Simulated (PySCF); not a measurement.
**RaI at other levels of theory**

Starting from one script, swap the method and compare what comes out for RaI.

Program: PySCF 2.14.0. Level of theory: method and basis as typed in the scripts. These are calculated values, not measurements.

3 further runs of the same task are left out: 3 that didn't finish.

## 1. The system as given

RaI: 2 atoms, charge 0, spin multiplicity 2.

Bond lengths: Ra1–I2 2.957 Å.

## 2. The run that the others are compared with

File input.py:

```python
from pyscf import gto, scf, mp

mol = gto.M(
    atom='Ra 0 0 0; I 0 0 2.957',
    basis='jorge-dzp',
    charge=0,
    spin=1,
    symmetry=True,
    verbose=3,
)
mf = scf.UHF(mol)
mf.kernel()
mp.MP2(mf).kernel()
mf.dip_moment()
print('orbital energies (hartree):', [e[max(0, n-3):n+3].round(4) for e, n in zip(mf.mo_energy, mol.nelec)])
```

Launch:

```sh
$ OMP_NUM_THREADS=1 python input.py
```

Log:

```text
converged SCF energy = -29994.807713575  <S^2> = 0.75035041  2S+1 = 2.0003504
E(UMP2) = -29995.4285503533  E_corr = -0.62083677829087
E(SCS-UMP2) = -29995.3637517763  E_corr = -0.55603820129764
Dipole moment(X, Y, Z, Debye):  0.00000,  0.00000, -8.16444
orbital energies (hartree): [array([-0.3246, -0.3246, -0.1529,  0.1161,  0.1161,  0.1331]), array([-0.3301, -0.3249, -0.3249,  0.0137,  0.1303,  0.1303])]
```

Run time: 12 s. Hardware: 1 thread of Arm Neoverse N1, shared host; peak memory 0.44 GiB.

Base result: E(SCF) = -29994.807714 Eh, E(MP2) − E(SCF) = -0.62084 Eh, ⟨S²⟩ = 0.750, μ = 8.16 D (of the SCF density).

No relativity is included for the heavy element. The bond length is a typed value, not an optimised one.

## 3. ROHF

Edit 1 changes SCF type: UHF → ROHF.

File input.py:

```python
from pyscf import gto, scf, mp

mol = gto.M(
    atom='Ra 0 0 0; I 0 0 2.957',
    basis='jorge-dzp',
    charge=0,
    spin=1,
    symmetry=True,
    verbose=3,
)
mf = scf.ROHF(mol)
mf.kernel()
mp.MP2(mf).kernel()
mf.dip_moment()
print('orbital energies (hartree):', mf.mo_energy[..., max(0, mol.nelec[1]-3):mol.nelec[0]+3].round(4))
```

Launch:

```sh
$ OMP_NUM_THREADS=1 python input.py
```

Log:

```text
converged SCF energy = -29994.8076044823

WARN: RMP2 method does not support ROHF method. ROHF object is converted to UHF object and UMP2 method is called.

E(UMP2) = -29995.4284848455  E_corr = -0.62088036317499
E(SCS-UMP2) = -29995.3637057301  E_corr = -0.556101247748475
Dipole moment(X, Y, Z, Debye):  0.00000,  0.00000, -8.16160
orbital energies (hartree): [-0.3305 -0.3248 -0.3248 -0.0688  0.1231  0.1231  0.1362]
```

Wall time 12 s (1 thread of Arm Neoverse N1, shared host); peak memory 0.45 GiB.

Result: E(SCF) = -29994.807604 Eh (+0.0030 eV from the base), E(MP2) − E(SCF) = -0.62088 Eh, μ = 8.16 D (of the SCF density).

On these ROHF orbitals the MP2 class gives a UMP2 expression without the singles term, not ROMP2.

## 4. Frozen orbitals 52

Edit 2 changes frozen orbitals: none → 52.

Changes to input.py since step 2:

```diff
@@ -12,3 +12,3 @@
 mf.kernel()
-mp.MP2(mf).kernel()
+mp.MP2(mf, frozen=52).kernel()
 mf.dip_moment()
```

Launch:

```sh
$ OMP_NUM_THREADS=1 python input.py
```

Log:

```text
converged SCF energy = -29994.807713575  <S^2> = 0.75035041  2S+1 = 2.0003504
E(UMP2) = -29995.2532512315  E_corr = -0.445537656517308
E(SCS-UMP2) = -29995.1938850769  E_corr = -0.386171501916757
Dipole moment(X, Y, Z, Debye):  0.00000,  0.00000, -8.16444
orbital energies (hartree): [array([-0.3246, -0.3246, -0.1529,  0.1161,  0.1161,  0.1331]), array([-0.3301, -0.3249, -0.3249,  0.0137,  0.1303,  0.1303])]
```

Run time: 9.3 s. Hardware: 1 thread of Arm Neoverse N1, shared host.

This run: E(SCF) = -29994.807714 Eh (no change), E(MP2) − E(SCF) = -0.44554 Eh, ⟨S²⟩ = 0.750, μ = 8.16 D (of the SCF density).

## 5. All runs together

| run | E(SCF) (hartree) | from base (eV) | gap, α spin (eV) | SCF dipole (D) | after the SCF |
| --- | --- | --- | --- | --- | --- |
| base | -29994.807714 | 0 | 7.32 | 8.16 | MP2 correlation -16.894 eV |
| ROHF | -29994.807604 | +0.0030 | n/a | 8.16 | MP2 correlation -16.895 eV |
| frozen orbitals 52 | -29994.807714 | 0.0000 | 7.32 | 8.16 | MP2 correlation -12.124 eV, core frozen |

Wall time on 1 thread of Arm Neoverse N1, shared host, start-up included: base 12 s; ROHF 12 s; frozen orbitals 52 9.3 s.

In words: Total energies from different bases, Hamiltonians or methods carry different errors, so properties are taken as differences within one set-up.
